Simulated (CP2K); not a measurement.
**GFN1-xTB run of SnSiH4F (SMILES [F][SnH][SiH3])**

Aim: the energy difference between two shapes of SnSiH4F at GFN1-xTB, from 2 runs. 

Program for the calculation: CP2K 2026.2.

3 further runs of the same task are left out: 3 set aside as unsound or not needed.

## Step 1: The system as given

The species is SnSiH4F (7 atoms), meant as a doublet with charge 0. SMILES: `[F][SnH][SiH3]`. Geometry: relaxed at PBE0-D4/def2-TZVP.

Bond lengths: F1–Sn2 1.940 Å, Sn2–Si3 2.600 Å, Sn2–H4 1.731 Å, Si3–H5 1.486 Å, Si3–H6 1.484 Å, Si3–H7 1.486 Å. Angles: F1–Sn2–Si3 103.4°, F1–Sn2–H4 101.6°, Si3–Sn2–H4 115.8°, Sn2–Si3–H5 107.7°, Sn2–Si3–H6 108.1°, Sn2–Si3–H7 111.1°, H5–Si3–H6 109.7°, H5–Si3–H7 110.0°, H6–Si3–H7 110.2°.

## Step 2: A single-point energy at GFN1-xTB

molecule.xyz reads:

```xyz
7

F     -1.714900    -1.551600     1.206400
Sn    -0.213100    -1.538700    -0.022400
Si     0.610300     0.926300     0.055100
H     -0.966800    -2.036400    -1.499300
H      1.728400     1.060500    -0.914800
H      1.101600     1.204000     1.427100
H     -0.484400     1.867800    -0.297800
```

gas.inp reads:

```
&GLOBAL
 PROJECT gas
 RUN_TYPE ENERGY
 PRINT_LEVEL MEDIUM
&END GLOBAL

&FORCE_EVAL
 METHOD QUICKSTEP
 &DFT
  MULTIPLICITY 2
  UKS T
  # Quickstep
  &QS
   METHOD XTB
   EPS_DEFAULT 1.0E-10
   &XTB
    GFN_TYPE 1
    CHECK_ATOMIC_CHARGES F
   &END XTB
  &END QS
  # isolated system
  &POISSON
   PERIODIC NONE
   POISSON_SOLVER ANALYTIC
  &END POISSON
  &SCF
   SCF_GUESS ATOMIC
   EPS_SCF 1.0E-06
   MAX_SCF 100
   &DIAGONALIZATION
    ALGORITHM STANDARD
   &END DIAGONALIZATION
   &MIXING
    METHOD BROYDEN_MIXING
    ALPHA 0.4
    NBUFFER 8
   &END MIXING
  &END SCF
  &PRINT
   &MOMENTS
    PERIODIC F
    REFERENCE COM
    MAX_MOMENT 1
   &END MOMENTS
   &MO ON
    ENERGIES T
    OCCUPATION_NUMBERS T
    NDIGITS 6
    &EACH
     QS_SCF 0
    &END EACH
    ADD_LAST NUMERIC
   &END MO
   &HIRSHFELD OFF
   &END HIRSHFELD
  &END PRINT
 &END DFT
 # structure
 &SUBSYS
  # box in angstrom
  &CELL
   ABC 11.4 11.9 10.9
   PERIODIC NONE
  &END CELL
  &TOPOLOGY
   COORD_FILE_NAME molecule.xyz
   COORD_FILE_FORMAT XYZ
   &CENTER_COORDINATES
   &END CENTER_COORDINATES
  &END TOPOLOGY
 &END SUBSYS
&END FORCE_EVAL
```

The run is started by

```console
$ OMP_NUM_THREADS=1 cp2k.psmp -i gas.inp > gas.out 2>&1
```

What it wrote:

```text
CP2K| version string:                                       CP2K version 2026.2
[...]
 GLOBAL| Method name                                                        CP2K
[...]
 GLOBAL| Run type                                                         ENERGY
[...]
                             - Atoms:                                          7
[...]
                             - Spherical basis functions:                     30
[...]
 Number of electrons:                                                         10
[...]
     1 NoMix/Diag. 0.40E+00    0.0     0.74834363       -11.5382093056 -1.15E+01
[...]
    54 Broy./Diag. 0.40E+00    0.0     0.00000085       -11.6245556272 -6.84E-07
  *** SCF run converged in    54 steps ***
[...]
 TB_DIPOLE| Moment [Debye]          3.04710144       1.35909778      -1.80285473
 TB_DIPOLE| Derivative [a.u.]       0.00000000       0.00000000       0.00000000
[...]
 ENERGY| Total FORCE_EVAL ( QS ) energy [hartree]            -11.624555627204506
[...]
```

Wall time 0.64 s (1 thread of Arm Neoverse N1, shared host); peak memory 0.15 GiB.

## Step 3: The distorted shape, same level

molecule.xyz reads:

```xyz
7

F     -1.726869    -1.512628     1.209702
Sn    -0.241290    -1.523365     0.000211
Si     0.587641     0.921722     0.059740
H     -0.984518    -2.040915    -1.476740
H      1.724880     1.086109    -0.926023
H      1.106405     1.189753     1.435035
H     -0.474327     1.872166    -0.300920
```

qs.inp reads:

```
&GLOBAL
 PROJECT_NAME qs
 RUN_TYPE ENERGY
 PRINT_LEVEL MEDIUM
&END GLOBAL

&FORCE_EVAL
 METHOD Quickstep
 &DFT
  MULTIPLICITY 2
  UNRESTRICTED_KOHN_SHAM T
  # Quickstep
  &QS
   METHOD XTB
   EPS_DEFAULT 1.0E-10
   &XTB
    GFN_TYPE 1
    CHECK_ATOMIC_CHARGES F
   &END XTB
  &END QS
  &POISSON
   PERIODIC NONE
   POISSON_SOLVER ANALYTIC
  &END POISSON
  # self-consistent field
  &SCF
   SCF_GUESS ATOMIC
   EPS_SCF 1.0E-06
   MAX_SCF 100
   &DIAGONALIZATION
    ALGORITHM STANDARD
   &END DIAGONALIZATION
   &MIXING
    METHOD BROYDEN_MIXING
    ALPHA 0.4
    NBUFFER 8
   &END MIXING
  &END SCF
  # extra output
  &PRINT
   &MOMENTS
    PERIODIC F
    REFERENCE COM
    MAX_MOMENT 1
   &END MOMENTS
   &MO ON
    ENERGIES T
    OCCUPATION_NUMBERS T
    NDIGITS 6
    &EACH
     QS_SCF 0
    &END EACH
    ADD_LAST NUMERIC
   &END MO
   &HIRSHFELD OFF
   &END HIRSHFELD
  &END PRINT
 &END DFT
 &SUBSYS
  &CELL
   ABC 11.5 11.9 10.9
   PERIODIC NONE
  &END CELL
  &TOPOLOGY
   COORD_FILE_NAME molecule.xyz
   COORD_FILE_FORMAT XYZ
   &CENTER_COORDINATES
   &END CENTER_COORDINATES
  &END TOPOLOGY
 &END SUBSYS
&END FORCE_EVAL
```

The run is started by

```console
$ OMP_NUM_THREADS=1 cp2k.psmp -i qs.inp > qs.out 2>&1
```

What it wrote:

```text
CP2K| version string:                                       CP2K version 2026.2
[...]
 GLOBAL| Method name                                                        CP2K
[...]
 GLOBAL| Run type                                                         ENERGY
[...]
                             - Atoms:                                          7
[...]
                             - Spherical basis functions:                     30
[...]
 Number of electrons:                                                         10
[...]
     1 NoMix/Diag. 0.40E+00    0.0     0.72114775       -11.5390231864 -1.15E+01
[...]
    60 Broy./Diag. 0.40E+00    0.0     0.00000032       -11.6234276971  8.51E-07
  *** SCF run converged in    60 steps ***
[...]
 TB_DIPOLE| Moment [Debye]          2.89745007       1.23731902      -1.72949379
 TB_DIPOLE| Derivative [a.u.]       0.00000000       0.00000000       0.00000000
[...]
 ENERGY| Total FORCE_EVAL ( QS ) energy [hartree]            -11.623427697120826
[...]
```

Run time: 0.64 s. Hardware: 1 thread of Arm Neoverse N1, shared host; peak memory 0.15 GiB.

## Step 4: What came out

Level: GFN1-xTB.

| quantity | value |
| --- | --- |
| first shape: total energy | -11.62456 Eh |
| first shape: dipole moment (from atomic charges alone) | 3.79 D |
| first shape: HOMO energy (highest over α and β) | -9.78 eV |
| first shape: dispersion energy | -4.95 kJ/mol |
| distorted shape: total energy | -11.62343 Eh |
| distorted shape: dipole moment (from atomic charges alone) | 3.59 D |
| distorted shape: HOMO energy (highest over α and β) | -9.77 eV |
| distorted shape: dispersion energy | -4.95 kJ/mol |
| energy change with the atoms displaced | 0.031 eV |

With the atoms displaced the energy rises by 0.03 eV (0.7 kcal/mol). The first shape isn't relaxed at this level, so the change isn't measured from a minimum. The dipole (first shape) comes from point charges on the atoms alone, without atomic dipoles, so it is partial. The dipole (distorted shape) comes from point charges on the atoms alone, without atomic dipoles, so it is partial.
